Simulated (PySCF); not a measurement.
# C4H12Ge: NMR shieldings, spin-spin couplings, relativistic core levels

Aim: compute the NMR shieldings, spin-spin couplings, relativistic core levels of C4H12Ge (`CCC[CH2][GeH3]`).

Computed with PySCF 2.14.0 and routines of our own; the level stands in each step. Atoms count from 0.

### Step 1. The system as given

17 atoms, charge 0, multiplicity 1; geometry from: GFN2-xTB.

### Step 2. Relaxing the molecule at PBE0-D3(BJ)/def2-SVP

Job settings and geometry (Å):

```
{"job": {"xc": "PBE0", "basis": "def2-SVP", "d3": "d3bj", "grid": 1, "maxiter": 30, "shake": 0.01, "kind": "geom"}, "charge": 0, "multiplicity": 1}
C      2.414360     0.478260    -0.045710
C      0.953270     0.324510     0.425630
C      0.243500    -0.841860    -0.268630
C     -1.144760    -1.002560     0.203270
Ge    -2.334560     0.541630    -0.207890
H      2.861290     1.351130     0.448360
H      2.428070     0.682750    -1.122240
H      2.993630    -0.384620     0.154130
H      0.393100     1.250260     0.240230
H      0.945190     0.166730     1.518760
H      0.811440    -1.763680    -0.053430
H      0.281440    -0.673350    -1.334310
H     -1.642200    -1.873480    -0.283790
H     -1.215580    -1.192180     1.288970
H     -2.186680     1.664810     0.775260
H     -2.042270     1.110060    -1.551570
H     -3.775760     0.173430    -0.176860
```

On the command line:

```
$ OMP_NUM_THREADS=1 python heavy_run.py task.json out
```

This one command runs all jobs of the session in turn.

The program printed:

```text
step   0  E = -2235.81354806  max force = 0.041662
step   1  E = -2235.82077627  max force = 0.007602
step   2  E = -2235.82124625  max force = 0.002328
step   3  E = -2235.82128581  max force = 0.000680
step   4  E = -2235.82130528  max force = 0.000492
step   5  E = -2235.82131442  max force = 0.000700
step   6  E = -2235.82132018  max force = 0.000451
step   7  E = -2235.82132217  max force = 0.000250
optimisation converged
```

Run time: 74 s. Hardware: 1 thread of Arm Neoverse V1, shared host; peak memory 0.59 GiB.

Step by step:

```csv
step,energy from step 0 (eV),largest force component (eV/Å)
0,0.0000,2.1423
1,-0.1967,0.3909
2,-0.2095,0.1197
3,-0.2106,0.0350
4,-0.2111,0.0253
5,-0.2113,0.0360
6,-0.2115,0.0232
7,-0.2115,0.0129
```

Distances of close pairs at the start and the end, largest changes first:

```csv
bond,before (Å),after (Å),change (Å)
Ge4–H15,1.488,1.544,+0.056
Ge4–H16,1.488,1.542,+0.054
C2–C3,1.475,1.526,+0.051
C0–H7,1.058,1.102,+0.044
Ge4–H14,1.500,1.542,+0.042
C3–Ge4,1.992,1.965,-0.027
C2–H11,1.080,1.105,+0.026
C0–C1,1.543,1.520,-0.023
```

The end geometry stands in the next job.

```csv
at the end point,value
point group (found at 0.08 Å tolerance),C1
"rotational constants (GHz, main isotopes)","7.570, 1.166, 1.072"
dipole moment (D),0.87
```

### Step 3. NMR shieldings: PBE0/pcJ-1 Ge:dyall-v2z, spin–orbit

Job settings and geometry (Å):

```
{"job": {"kind": "hnmr", "xc": "PBE0", "basis": {"default": "pcJ-1", "Ge": "dyall-v2z"}, "rel": "so"}, "charge": 0, "multiplicity": 1}
C      2.093446    -0.040046     0.294537
C      0.645155    -0.186712     0.731567
C     -0.093583    -1.299936    -0.000605
C     -1.535437    -1.507912     0.453956
Ge    -2.726605     0.030988     0.181406
H      2.601633     0.771640     0.836647
H      2.164197     0.183903    -0.782125
H      2.661259    -0.967371     0.474797
H      0.117319     0.771518     0.577136
H      0.599593    -0.377101     1.818873
H      0.467505    -2.243316     0.129001
H     -0.074040    -1.090778    -1.085605
H     -1.988242    -2.356723    -0.083386
H     -1.571026    -1.767929     1.525791
H     -2.494300     1.134039     1.233376
H     -2.488258     0.637649    -1.217959
H     -4.196937    -0.423767     0.279920
```

Method: PBE0/pcJ-1 Ge:dyall-v2z GIAO NMR shielding, X2C with spin-orbit coupling, screened-nuclear two-electron part, Gaussian nuclei, gas phase.

The program printed:

```text
spin-free SCF
coarse grid: 57800 points
cycle   1  E = -2258.0380481831  dE =  1.757e-02  |g| = 5.307e-01  |ddm| = 2.935e+00
cycle   2  E = -2258.0151849733  dE =  2.286e-02  |g| = 6.877e-01  |ddm| = 7.353e-01
cycle   3  E = -2258.0835368280  dE = -6.835e-02  |g| = 4.189e-02  |ddm| = 3.985e-01
cycle   4  E = -2258.0835749257  dE = -3.810e-05  |g| = 2.934e-02  |ddm| = 3.752e-02
cycle   5  E = -2258.0837431097  dE = -1.682e-04  |g| = 3.771e-03  |ddm| = 1.965e-02
cycle   6  E = -2258.0837452802  dE = -2.170e-06  |g| = 7.714e-04  |ddm| = 2.898e-03
final grid: 122336 points
cycle   7  E = -2258.0839354698  dE = -9.934e-08  |g| = 1.029e-03  |ddm| = 2.093e-03
cycle   8  E = -2258.0839353728  dE =  9.697e-08  |g| = 1.115e-03  |ddm| = 1.593e-03
cycle   9  E = -2258.0839356727  dE = -2.999e-07  |g| = 8.415e-05  |ddm| = 9.086e-04
cycle  10  E = -2258.0839356742  dE = -1.538e-09  |g| = 2.766e-05  |ddm| = 7.471e-05
converged SCF energy = -2258.0839356742
two-component SCF
cycle   1  E = -2258.0466489731  dE = -2.258e+03  |FDS-SDF| = 1.504e+01
cycle   2  E = -2258.1268365945  dE = -8.019e-02  |FDS-SDF| = 7.131e-02
cycle   3  E = -2258.1268917877  dE = -5.519e-05  |FDS-SDF| = 2.445e-03
cycle   4  E = -2258.1268923795  dE = -5.918e-07  |FDS-SDF| = 1.391e-03
cycle   5  E = -2258.1268924639  dE = -8.441e-08  |FDS-SDF| = 4.775e-04
cycle   6  E = -2258.1268924801  dE = -1.621e-08  |FDS-SDF| = 3.140e-05
converged, E = -2258.1268924801

Field gradients (au) and densities at the nuclei (bohr^-3)
atom        Vxx        Vyy        Vzz        centre      nuclear mean
  0 C     -0.0180    -0.0200     0.0380        125.716        125.713
  1 C      0.0095     0.0245    -0.0340        125.707        125.705
  2 C     -0.0034    -0.0483     0.0516        125.713        125.710
  3 C     -0.0110    -0.0283     0.0394        125.727        125.725
  4 Ge     0.0524     0.0792    -0.1315      29255.400      29226.025
  5 H     -0.1391    -0.1467     0.2858          0.475          0.475
  6 H     -0.1370    -0.1456     0.2826          0.474          0.474
  7 H     -0.1369    -0.1456     0.2825          0.474          0.474
  8 H     -0.1307    -0.1435     0.2742          0.478          0.478
  9 H     -0.1332    -0.1421     0.2753          0.477          0.477
 10 H     -0.1324    -0.1420     0.2744          0.478          0.478
 11 H     -0.1324    -0.1411     0.2735          0.477          0.477
 12 H     -0.1375    -0.1467     0.2842          0.471          0.471
 13 H     -0.1353    -0.1462     0.2815          0.470          0.470
 14 H     -0.0672    -0.0676     0.1348          0.409          0.409
 15 H     -0.0665    -0.0674     0.1339          0.408          0.408
 16 H     -0.0667    -0.0679     0.1346          0.408          0.408
without picture change
  4 Ge                          -0.1354                     45024.045

Core orbital energies (eV)
atom   shell        mean    spread
  4 Ge 1s       -11005.645   0.000
  4 Ge 2s        -1390.491   0.000
  4 Ge 3s         -175.944   0.000
  4 Ge 4s          -16.496   0.000
  4 Ge 2p1/2     -1235.183   0.000
  4 Ge 2p3/2     -1203.423   0.005
  4 Ge 3p1/2      -124.341   0.000
  4 Ge 3p3/2      -119.997   0.013
  4 Ge 3d3/2       -32.561   0.009
  4 Ge 3d5/2       -31.975   0.052

Shielding tensors (ppm)
atom      isotropic    diamagn.    paramagn.     s11        s22        s33       span
  0 C       169.20      245.09      -75.89     157.57     161.82     188.19      30.62
  1 C       158.13      246.11      -87.97     146.49     157.41     170.50      24.01
  2 C       152.20      244.95      -92.75     139.11     150.09     167.39      28.29
  3 C       172.15      243.51      -71.36     162.34     164.66     189.45      27.11
  4 Ge     1763.54     2650.44     -886.90    1676.89    1738.13    1875.61     198.72
  5 H        30.15       28.92        1.24      25.43      27.51      37.53      12.10
  6 H        30.53       29.48        1.06      26.23      28.89      36.49      10.26
  7 H        30.49       29.39        1.10      26.27      28.45      36.75      10.47
  8 H        30.03       32.11       -2.08      23.68      31.80      34.62      10.94
  9 H        30.29       31.85       -1.56      25.24      30.76      34.85       9.61
 10 H        29.69       31.27       -1.58      24.14      29.47      35.46      11.31
 11 H        30.08       31.33       -1.25      25.65      30.20      34.37       8.72
 12 H        30.06       28.94        1.13      23.71      28.94      37.53      13.82
 13 H        30.33       29.25        1.07      25.40      28.96      36.62      11.22
 14 H        27.35       28.14       -0.79      21.01      23.68      37.35      16.34
 15 H        27.62       28.15       -0.53      21.63      23.56      37.66      16.03
 16 H        27.48       27.10        0.38      21.38      22.33      38.74      17.36
```

It took 3.6 min on 1 thread of Arm Neoverse V1, shared host; peak memory 1.8 GiB.

Key values:

```csv
quantity,value
energy from spin-orbit coupling,-0.0430 Eh
```

### Step 4. Spin-spin couplings: PBE0/pcJ-1 Ge:dyall-v2z, spin–orbit

Settings changed since step 3:

```diff
@@ -1,2 +1,2 @@
-{"job": {"kind": "hnmr", "xc": "PBE0", "basis": {"default": "pcJ-1", "Ge": "dyall-v2z"}, "rel": "so"}, "charge": 0, "multiplicity": 1}
+{"job": {"kind": "hj", "xc": "PBE0", "basis": {"default": "pcJ-1", "Ge": "dyall-v2z"}, "rel": "so", "atoms": [4]}, "charge": 0, "multiplicity": 1}
 C      2.093446    -0.040046     0.294537
```

Method: PBE0/pcJ-1 Ge:dyall-v2z indirect spin-spin coupling, X2C with spin-orbit coupling, screened-nuclear two-electron part, Gaussian nuclei, gas phase.

The program printed:

```text
spin-free SCF
coarse grid: 57800 points
cycle   1  E = -2258.0380481831  dE =  1.757e-02  |g| = 5.307e-01  |ddm| = 2.935e+00
cycle   2  E = -2258.0151849733  dE =  2.286e-02  |g| = 6.877e-01  |ddm| = 7.353e-01
cycle   3  E = -2258.0835368280  dE = -6.835e-02  |g| = 4.189e-02  |ddm| = 3.985e-01
cycle   4  E = -2258.0835749257  dE = -3.810e-05  |g| = 2.934e-02  |ddm| = 3.752e-02
cycle   5  E = -2258.0837431097  dE = -1.682e-04  |g| = 3.771e-03  |ddm| = 1.965e-02
cycle   6  E = -2258.0837452802  dE = -2.170e-06  |g| = 7.714e-04  |ddm| = 2.898e-03
final grid: 122336 points
cycle   7  E = -2258.0839354698  dE = -9.934e-08  |g| = 1.029e-03  |ddm| = 2.093e-03
cycle   8  E = -2258.0839353728  dE =  9.697e-08  |g| = 1.115e-03  |ddm| = 1.593e-03
cycle   9  E = -2258.0839356727  dE = -2.999e-07  |g| = 8.415e-05  |ddm| = 9.086e-04
cycle  10  E = -2258.0839356742  dE = -1.538e-09  |g| = 2.766e-05  |ddm| = 7.471e-05
converged SCF energy = -2258.0839356742
two-component SCF
cycle   1  E = -2258.0466489731  dE = -2.258e+03  |FDS-SDF| = 1.504e+01
cycle   2  E = -2258.1268365945  dE = -8.019e-02  |FDS-SDF| = 7.131e-02
cycle   3  E = -2258.1268917877  dE = -5.519e-05  |FDS-SDF| = 2.445e-03
cycle   4  E = -2258.1268923795  dE = -5.918e-07  |FDS-SDF| = 1.391e-03
cycle   5  E = -2258.1268924639  dE = -8.441e-08  |FDS-SDF| = 4.775e-04
cycle   6  E = -2258.1268924801  dE = -1.621e-08  |FDS-SDF| = 3.140e-05
converged, E = -2258.1268924801

Indirect spin-spin couplings
  i        j     bonds      J/Hz   K/1e19 T2/J   anisotropy/Hz
  4  73Ge   0  13C    4        0.10       -0.92        -0.1
  4  73Ge   1  13C    3       -1.33       12.58        -0.3
  4  73Ge   2  13C    2        1.43      -13.52         0.3
  4  73Ge   3  13C    1      -18.55      175.51       -31.0
  4  73Ge   5   1H    5        0.08       -0.19        -0.1
  4  73Ge   6   1H    5       -0.00        0.01        -0.1
  4  73Ge   7   1H    5       -0.14        0.32        -0.1
  4  73Ge   8   1H    4        0.21       -0.50         0.4
  4  73Ge   9   1H    4        0.14       -0.32        -0.3
  4  73Ge  10   1H    3       -9.49       22.59        -2.0
  4  73Ge  11   1H    3       -2.29        5.45        -0.5
  4  73Ge  12   1H    2        3.22       -7.66        -3.8
  4  73Ge  13   1H    2        2.55       -6.07        -3.8
  4  73Ge  14   1H    1      -88.80      211.27       -18.0
  4  73Ge  15   1H    1      -87.59      208.41       -17.9
  4  73Ge  16   1H    1      -88.94      211.61       -18.1
```

It took 3 min on 1 thread of Arm Neoverse V1, shared host; peak memory 1.4 GiB.

In short:

```csv
quantity,value
energy from spin-orbit coupling,-0.0430 Eh
```

### Step 5. Relativistic core levels: PBE0/pcJ-1 Ge:dyall-v2z, spin–orbit

Settings changed since step 4:

```diff
@@ -1,2 +1,2 @@
-{"job": {"kind": "hj", "xc": "PBE0", "basis": {"default": "pcJ-1", "Ge": "dyall-v2z"}, "rel": "so", "atoms": [4]}, "charge": 0, "multiplicity": 1}
+{"job": {"kind": "hxps", "xc": "PBE0", "basis": {"default": "pcJ-1", "Ge": "dyall-v2z"}, "rel": "so", "holes": [[4, "2p"]]}, "charge": 0, "multiplicity": 1}
 C      2.093446    -0.040046     0.294537
```

Method: PBE0/pcJ-1 Ge:dyall-v2z core ionisation, delta-SCF with one localised hole, X2C with spin-orbit coupling, screened-nuclear two-electron part, Gaussian nuclei, gas phase.

The program printed:

```text
spin-free SCF
coarse grid: 57800 points
cycle   1  E = -2258.0380481831  dE =  1.757e-02  |g| = 5.307e-01  |ddm| = 2.935e+00
cycle   2  E = -2258.0151849733  dE =  2.286e-02  |g| = 6.877e-01  |ddm| = 7.353e-01
cycle   3  E = -2258.0835368280  dE = -6.835e-02  |g| = 4.189e-02  |ddm| = 3.985e-01
cycle   4  E = -2258.0835749257  dE = -3.810e-05  |g| = 2.934e-02  |ddm| = 3.752e-02
cycle   5  E = -2258.0837431097  dE = -1.682e-04  |g| = 3.771e-03  |ddm| = 1.965e-02
cycle   6  E = -2258.0837452802  dE = -2.170e-06  |g| = 7.714e-04  |ddm| = 2.898e-03
final grid: 122336 points
cycle   7  E = -2258.0839354698  dE = -9.934e-08  |g| = 1.029e-03  |ddm| = 2.093e-03
cycle   8  E = -2258.0839353728  dE =  9.697e-08  |g| = 1.115e-03  |ddm| = 1.593e-03
cycle   9  E = -2258.0839356727  dE = -2.999e-07  |g| = 8.415e-05  |ddm| = 9.086e-04
cycle  10  E = -2258.0839356742  dE = -1.538e-09  |g| = 2.766e-05  |ddm| = 7.471e-05
converged SCF energy = -2258.0839356742
two-component SCF
cycle   1  E = -2258.0466489731  dE = -2.258e+03  |FDS-SDF| = 1.504e+01
cycle   2  E = -2258.1268365945  dE = -8.019e-02  |FDS-SDF| = 7.131e-02
cycle   3  E = -2258.1268917877  dE = -5.519e-05  |FDS-SDF| = 2.445e-03
cycle   4  E = -2258.1268923795  dE = -5.918e-07  |FDS-SDF| = 1.391e-03
cycle   5  E = -2258.1268924639  dE = -8.441e-08  |FDS-SDF| = 4.775e-04
cycle   6  E = -2258.1268924801  dE = -1.621e-08  |FDS-SDF| = 3.140e-05
converged, E = -2258.1268924801

Field gradients (au) and densities at the nuclei (bohr^-3)
atom        Vxx        Vyy        Vzz        centre      nuclear mean
  0 C     -0.0180    -0.0200     0.0380        125.716        125.713
  1 C      0.0095     0.0245    -0.0340        125.707        125.705
  2 C     -0.0034    -0.0483     0.0516        125.713        125.710
  3 C     -0.0110    -0.0283     0.0394        125.727        125.725
  4 Ge     0.0524     0.0792    -0.1315      29255.400      29226.025
  5 H     -0.1391    -0.1467     0.2858          0.475          0.475
  6 H     -0.1370    -0.1456     0.2826          0.474          0.474
  7 H     -0.1369    -0.1456     0.2825          0.474          0.474
  8 H     -0.1307    -0.1435     0.2742          0.478          0.478
  9 H     -0.1332    -0.1421     0.2753          0.477          0.477
 10 H     -0.1324    -0.1420     0.2744          0.478          0.478
 11 H     -0.1324    -0.1411     0.2735          0.477          0.477
 12 H     -0.1375    -0.1467     0.2842          0.471          0.471
 13 H     -0.1353    -0.1462     0.2815          0.470          0.470
 14 H     -0.0672    -0.0676     0.1348          0.409          0.409
 15 H     -0.0665    -0.0674     0.1339          0.408          0.408
 16 H     -0.0667    -0.0679     0.1346          0.408          0.408
without picture change
  4 Ge                          -0.1354                     45024.045

Core orbital energies (eV)
atom   shell        mean    spread
  4 Ge 1s       -11005.645   0.000
  4 Ge 2s        -1390.491   0.000
  4 Ge 3s         -175.944   0.000
  4 Ge 4s          -16.496   0.000
  4 Ge 2p1/2     -1235.183   0.000
  4 Ge 2p3/2     -1203.423   0.005
  4 Ge 3p1/2      -124.341   0.000
  4 Ge 3p3/2      -119.997   0.013
  4 Ge 3d3/2       -32.561   0.009
  4 Ge 3d5/2       -31.975   0.052

hole in 2p3/2 of atom 4
cycle   1  E = -2212.1733224308  dE = -2.212e+03  |FDS-SDF| = 6.562e+00
cycle   2  E = -2212.0919197677  dE =  8.140e-02  |FDS-SDF| = 5.620e+00
cycle   3  E = -2213.2649854266  dE = -1.173e+00  |FDS-SDF| = 6.035e-01
cycle   4  E = -2213.2817313061  dE = -1.675e-02  |FDS-SDF| = 7.220e-02
cycle   5  E = -2213.2821860480  dE = -4.547e-04  |FDS-SDF| = 3.281e-02
cycle   6  E = -2213.2824608127  dE = -2.748e-04  |FDS-SDF| = 2.177e-03
cycle   7  E = -2213.2824616722  dE = -8.595e-07  |FDS-SDF| = 9.048e-04
cycle   8  E = -2213.2824618765  dE = -2.043e-07  |FDS-SDF| = 1.995e-04
cycle   9  E = -2213.2824618873  dE = -1.083e-08  |FDS-SDF| = 6.302e-05
converged, E = -2213.2824618873

Core binding energies (eV)
atom   line    delta-SCF   -orbital   splitting
  4 Ge 2p3/2     1220.28    1203.42     31.76
```

Run time: 2.3 min. Hardware: 1 thread of Arm Neoverse V1, shared host; peak memory 1.6 GiB.

Key values:

```csv
quantity,value
energy from spin-orbit coupling,-0.0430 Eh
```

### Step 6. What came out

| quantity | value |
| --- | --- |
| point group | C1 |
| rotational constants (main isotopes) | 7.57, 1.17, 1.07 GHz |
| energy from spin-orbit coupling (step 3, PBE0/pcJ-1 Ge:dyall-v2z, spin–orbit) | -0.0430 Eh |
| shieldings (step 3, PBE0/pcJ-1 Ge:dyall-v2z, spin–orbit) | C0 169.2, C1 158.1, C2 152.2, C3 172.1, Ge4 1763.5 ppm |
| energy from spin-orbit coupling (step 4, PBE0/pcJ-1 Ge:dyall-v2z, spin–orbit) | -0.0430 Eh |
| largest reduced coupling (step 4, PBE0/pcJ-1 Ge:dyall-v2z, spin–orbit) | Ge4–H16: J = -88.9 Hz, K = 212·10¹⁹ T²/J |
| Ge4 2p3/2 binding energy (step 5, PBE0/pcJ-1 Ge:dyall-v2z, spin–orbit) | 1220.3 eV, 2p1/2 1252.0 eV |
| energy from spin-orbit coupling (step 5, PBE0/pcJ-1 Ge:dyall-v2z, spin–orbit) | -0.0430 Eh |

What this shows: The optimisation took 7 steps and gained 0.212 eV; among the close pairs (by a distance rule), Ge4–H15 changed most, from 1.488 to 1.544 Å. No frequency check was run at this level, so the end point may be a saddle. In step 3, Ge4 has the widest tensor, 199 ppm.
